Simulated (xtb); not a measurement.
# GFN2-xTB run of C2H10GeN2 (SMILES CN[N](C)[GeH3])

We compute a geometry optimisation of C2H10GeN2. 

The calculation is run with xtb 6.7.1.

2 further runs of the same task are left out: 2 that didn't finish.

**1. The molecule**

C2H10GeN2 has 15 atoms, charge 0, and is taken as a singlet. SMILES: `CN[N](C)[GeH3]`. The shape comes from GFN2-xTB, which is rough for such elements, and wasn't checked as a minimum. This is one conformer, not always the lowest. The run starts from this shape.

Bond lengths: C1–N2 1.453 Å, N2–N3 1.419 Å, N3–C4 1.445 Å, N3–Ge5 1.825 Å, C1–H6 1.088 Å, C1–H7 1.097 Å, C1–H8 1.089 Å, N2–H9 1.023 Å, C4–H10 1.089 Å, C4–H11 1.093 Å, C4–H12 1.099 Å, Ge5–H13 1.487 Å, Ge5–H14 1.498 Å, Ge5–H15 1.510 Å. Some angles: C1–N2–N3 112.7°, N2–N3–C4 115.5°, N2–N3–Ge5 109.7°, C4–N3–Ge5 124.4°, C1–N2–H9 109.4°, N3–N2–H9 110.1°, N2–C1–H6 107.8°, N2–C1–H7 114.1°, N2–C1–H8 108.1°, N3–C4–H10 108.1°.

**2. A geometry optimisation at GFN2-xTB**

Input file input.xyz:

```xyz
15
start
C     -1.596080     0.824080     0.959020
N     -0.244130     0.926690     0.435600
N      0.169730    -0.247040    -0.246960
C      0.598180    -1.339550     0.596420
Ge     0.960470     0.206560    -1.827620
H     -2.254010     0.563530     0.132060
H     -1.712910     0.076180     1.753080
H     -1.881800     1.799270     1.349840
H      0.402110     1.135060     1.200210
H      0.957680    -2.141300    -0.046110
H     -0.237240    -1.719440     1.190530
H      1.407470    -1.050190     1.280670
H     -0.011890     1.133340    -2.464880
H      1.143890    -1.062890    -2.600530
H      2.298530     0.895700    -1.711330
```

On the command line:

```
$ xtb input.xyz --opt vtight --parallel 1 > xtb.out 2> xtb.err
```

Standard output:

```text
* xtb version 6.7.1
[...]
          :  # basis functions                  36          :
[...]
          :  # electrons                        32          :
[...]
          :  Hamiltonian                  GFN2-xTB          :
[...]
          :  net charge                          0          :
          :  unpaired electrons                  0          :
[...]
   *** convergence criteria satisfied after 10 iterations ***
[...]
   *** GEOMETRY OPTIMIZATION CONVERGED AFTER 9 ITERATIONS ***
[...]
   *** convergence criteria satisfied after 3 iterations ***
[...]
         ::                     SUMMARY                     ::
         :::::::::::::::::::::::::::::::::::::::::::::::::::::
         :: total energy             -17.110797088466 Eh    ::
         :: gradient norm              0.000031220407 Eh/a0 ::
         :: HOMO-LUMO gap              6.198052156078 eV    ::
         ::.................................................::
         :: SCC energy               -17.282429813803 Eh    ::
         :: -> isotropic ES            0.008669346739 Eh    ::
         :: -> anisotropic ES          0.003518244472 Eh    ::
         :: -> anisotropic XC          0.015894834774 Eh    ::
         :: -> dispersion             -0.009085670104 Eh    ::
         :: repulsion energy           0.171632725337 Eh    ::
         :: add. restraining           0.000000000000 Eh    ::
         :: total charge               0.000000000000 e     ::
         :::::::::::::::::::::::::::::::::::::::::::::::::::::
[...]
        16        2.0000           -0.3511815              -9.5561 (HOMO)
        17                         -0.1234073              -3.3581 (LUMO)
[...]
     #   Z          covCN         q      C6AA      α(0)
     1   6 C        3.687    -0.034    21.379     6.619
     2   7 N        2.851    -0.174    24.752     7.389
     3   7 N        2.724    -0.168    24.636     7.372
     4   6 C        3.709    -0.021    21.085     6.563
     5  32 Ge       3.775     0.138   168.905    23.327
     6   1 H        0.925     0.053     2.287     2.365
     7   1 H        0.924     0.017     2.778     2.607
     8   1 H        0.925     0.042     2.428     2.437
     9   1 H        0.859     0.123     1.599     1.981
    10   1 H        0.925     0.039     2.459     2.452
    11   1 H        0.924     0.028     2.613     2.528
    12   1 H        0.923     0.009     2.903     2.665
    13   1 H        0.940    -0.005     3.148     2.774
    14   1 H        0.938    -0.021     3.443     2.901
[...]
     #   Z sym  total        # sym  WBO       # sym  WBO       # sym  WBO
 ---------------------------------------------------------------------------
     1   6 C    3.985 --     2 N    1.018     6 H    0.984     8 H    0.981
                             7 H    0.978
     2   7 N    3.135 --     1 C    1.018     3 N    1.011     9 H    0.958
     3   7 N    3.249 --     4 C    1.025     5 Ge   1.025     2 N    1.011
     4   6 C    3.990 --     3 N    1.025    11 H    0.979    10 H    0.978
                            12 H    0.978
     5  32 Ge   3.674 --     3 N    1.025    13 H    0.851    14 H    0.848
                            15 H    0.837
     6   1 H    0.997 --     1 C    0.984
     7   1 H    1.000 --     1 C    0.978
     8   1 H    0.998 --     1 C    0.981
     9   1 H    0.985 --     2 N    0.958
    10   1 H    0.998 --     4 C    0.978
[...]
molecular dipole:
                 x           y           z       tot (Debye)
 q only:       -0.052       0.009       0.125
   full:        0.084      -0.195       0.727       1.925
molecular quadrupole (traceless):
[...]
          | TOTAL ENERGY              -17.110797088466 Eh   |
          | GRADIENT NORM               0.000031220407 Eh/α |
          | HOMO-LUMO GAP               6.198052156078 eV   |
           -------------------------------------------------
[...]
```

Standard error:

```text
normal termination of xtb
```

It also wrote xtbopt.xyz:

```text
15
 energy: -17.110797088466 gnorm: 0.000031220407 xtb: 6.7.1
C           -1.59259327505552        0.82378591654006        0.96629786511538
N           -0.24547428751442        0.92783132132301        0.43073317090462
N            0.16664404646951       -0.24659394241745       -0.25152470344342
C            0.59048996631862       -1.34123697236775        0.59167668825845
Ge           0.96374493639183        0.20715168126920       -1.82867443604699
H           -2.25619287005923        0.54980961336484        0.14812087132737
H           -1.69856383861147        0.08529430474238        1.77054691466819
H           -1.88075021127796        1.80209133567377        1.34760098092614
H            0.40619357673347        1.14042132431746        1.18982224768271
H            0.94834787128047       -2.14353299171498       -0.05124794359861
H           -0.24776315144297       -1.71912976069896        1.18344839177973
H            1.39928595081785       -1.05488955183076        1.27889121049277
H           -0.01150362683927        1.12345747294190       -2.47727707324687
H            1.16415959249488       -1.06383143683499       -2.59463523378299
H            2.29397532029421        0.90937168569229       -1.70377895103644
```

It took 0.14 s on 1 thread of Intel Xeon at 2.50GHz (Skylake/Cascade Lake), shared host.

Step by step:

```tsv
step	energy from the first frame kept (eV)
0	0.0000
1	0.0000
2	-0.0001
3	-0.0001
4	-0.0001
5	-0.0001
6	-0.0001
7	-0.0001
8	-0.0001
```

After the run. Bond lengths: C1–N2 1.453 Å, N2–N3 1.419 Å, N3–C4 1.445 Å, N3–Ge5 1.824 Å, C1–H6 1.089 Å, C1–H7 1.097 Å, C1–H8 1.089 Å, N2–H9 1.023 Å, C4–H10 1.089 Å, C4–H11 1.093 Å, C4–H12 1.099 Å, Ge5–H13 1.487 Å, Ge5–H14 1.497 Å, Ge5–H15 1.509 Å. Some angles: C1–N2–N3 112.8°, N2–N3–C4 115.6°, N2–N3–Ge5 109.7°, C4–N3–Ge5 124.4°, C1–N2–H9 109.4°, N3–N2–H9 110.1°, N2–C1–H6 107.8°, N2–C1–H7 114.1°, N2–C1–H8 108.1°, N3–C4–H10 108.1°.

**3. What came out**

Level: GFN2-xTB.

| quantity | value |
| --- | --- |
| total energy at the end | -17.11080 Eh |
| dipole moment | 1.93 D |
| HOMO energy | -9.56 eV |
| LUMO energy | -3.36 eV |
| HOMO–LUMO gap | 6.20 eV |
| dispersion energy | -23.85 kJ/mol |
| mean polarisability (D4 model) | 76.9 bohr³ |

In words: At the final geometry: Bond lengths: C1–N2 1.453 Å, N2–N3 1.419 Å, N3–C4 1.445 Å, N3–Ge5 1.824 Å, C1–H6 1.089 Å, C1–H7 1.097 Å, C1–H8 1.089 Å, N2–H9 1.023 Å, C4–H10 1.089 Å, C4–H11 1.093 Å, C4–H12 1.099 Å, Ge5–H13 1.487 Å, Ge5–H14 1.497 Å, Ge5–H15 1.509 Å. Some angles: C1–N2–N3 112.8°, N2–N3–C4 115.6°, N2–N3–Ge5 109.7°, C4–N3–Ge5 124.4°, C1–N2–H9 109.4°, N3–N2–H9 110.1°, N2–C1–H6 107.8°, N2–C1–H7 114.1°, N2–C1–H8 108.1°, N3–C4–H10 108.1°. The optimisation took 9 steps and changed the energy by -0.000 eV.
